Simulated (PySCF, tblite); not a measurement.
# C₃H₁₂GaNS₂: geometry, infrared bands and NMR shifts

Aim: predict the infrared bands and NMR shifts of C₃H₁₂GaNS₂ (`CSCS[CH2][GaH2-][NH3+]`).

The runs use tblite 0.8.0 and PySCF 2.14.0, with density-fitted response routines of our own; the level of theory stands in each step. All values are computed, except where a source is named. Atoms are numbered from 0 throughout.

## Step 1: The molecule as given

19 atoms, charge 0, multiplicity 1; geometry from: force field or distance geometry start.

Bonds of the start (Å): C0–S1 1.79, S1–C2 1.82, C2–S3 1.81, S3–C4 1.81, C4–Ga5 1.99, Ga5–N6 1.92, C0–H7 1.12, C0–H8 1.12, C0–H9 1.12, C2–H10 1.13, C2–H11 1.10, C4–H12 1.11, C4–H13 1.09, Ga5–H14 1.60, Ga5–H15 1.61, N6–H16 1.03, N6–H17 1.06, N6–H18 1.03.

## Step 2: Relaxing the molecule with GFN2-xTB

What the job is given:

```
{"job": {"kind": "relax", "xc": "GFN2-xTB", "basis": "xTB"}, "charge": 0, "multiplicity": 1}
C     -3.725100     0.854800     0.569900
S     -2.278500    -0.000000     1.200300
C     -1.816300    -1.292300     0.011100
S     -0.536600    -0.764500    -1.148400
C      1.134200    -1.017500    -0.501300
Ga     1.861100     0.710200     0.172200
N      3.753100     0.605500     0.458300
H     -3.411500     1.323700    -0.394300
H     -4.529300     0.106800     0.348500
H     -4.103100     1.651200     1.253500
H     -2.746700    -1.431100    -0.619800
H     -1.609200    -2.235800     0.535000
H      1.804900    -1.333200    -1.332900
H      1.209600    -1.799500     0.258400
H      1.080800     1.106200     1.514600
H      1.575900     1.825600    -0.956800
H      4.122100    -0.350800     0.322900
H      3.909700     0.809200     1.481700
H      4.295100     1.240600    -0.150200
```

Started as:

```bash
$ OMP_NUM_THREADS=1 python probes_run.py task.json out
```

This one command runs all jobs of the session in turn.

**Question.** This job is followed by: GFN2-xTB harmonic vibrations, gas phase; GIAO PBE0/pcSseg-1 NMR shielding, non-relativistic, gas phase. Predict these results of the whole session: strongest single infrared mode (GFN2-xTB); zero-point energy (GFN2-xTB); ¹³C shifts against TMS (PBE0/pcSseg-1); ¹H shifts against TMS (PBE0/pcSseg-1, means over atoms taken as alike); ³³S shifts against CS2 (PBE0/pcSseg-1); ¹⁵N shifts against NH3 (PBE0/pcSseg-1); shieldings of Ga (PBE0/pcSseg-1).

**Answer**, as computed:

| quantity | value |
| --- | --- |
| strongest single infrared mode (GFN2-xTB) | 1828 cm⁻¹, 429 km/mol |
| zero-point energy (GFN2-xTB) | 88.5 kcal/mol |
| ¹³C shifts against TMS (PBE0/pcSseg-1) | 53.2, 19.4, 14.8 ppm |
| ¹H shifts against TMS (PBE0/pcSseg-1, means over atoms taken as alike) | 3.87, 3.54, 1.88, 1.48, 1.31 ppm |
| ³³S shifts against CS2 (PBE0/pcSseg-1) | -53, -70 ppm |
| ¹⁵N shifts against NH3 (PBE0/pcSseg-1) | 39.9 ppm |
| shieldings of Ga (PBE0/pcSseg-1) | Ga5 1546.3 ppm |

Over 186 steps the energy fell by 1.721 eV; of the close pairs, S1–Ga5 changed most, 4.324 to 2.604 Å. All 51 modes are real, so the xTB geometry is a minimum. The strongest single mode, at 1828 cm⁻¹, moves mainly H14 and H15. GFN2-xTB is a fitted tight-binding method: band positions and strengths are rough. Its intensities can rank the bands wrongly. At PBE0/pcSseg-1: The largest span, 415 ppm, is at S3, where the paramagnetic term is -499 ppm. Spin-orbit coupling is left out, which matters for shieldings and couplings at and beside the heavy atoms.

Wall times with 19 atoms in the input: PBE0/pcSseg-1 NMR shielding in PySCF, 89 s, on one thread of Arm Neoverse N1. The times give a sense of scale. The hosts were shared with other jobs.
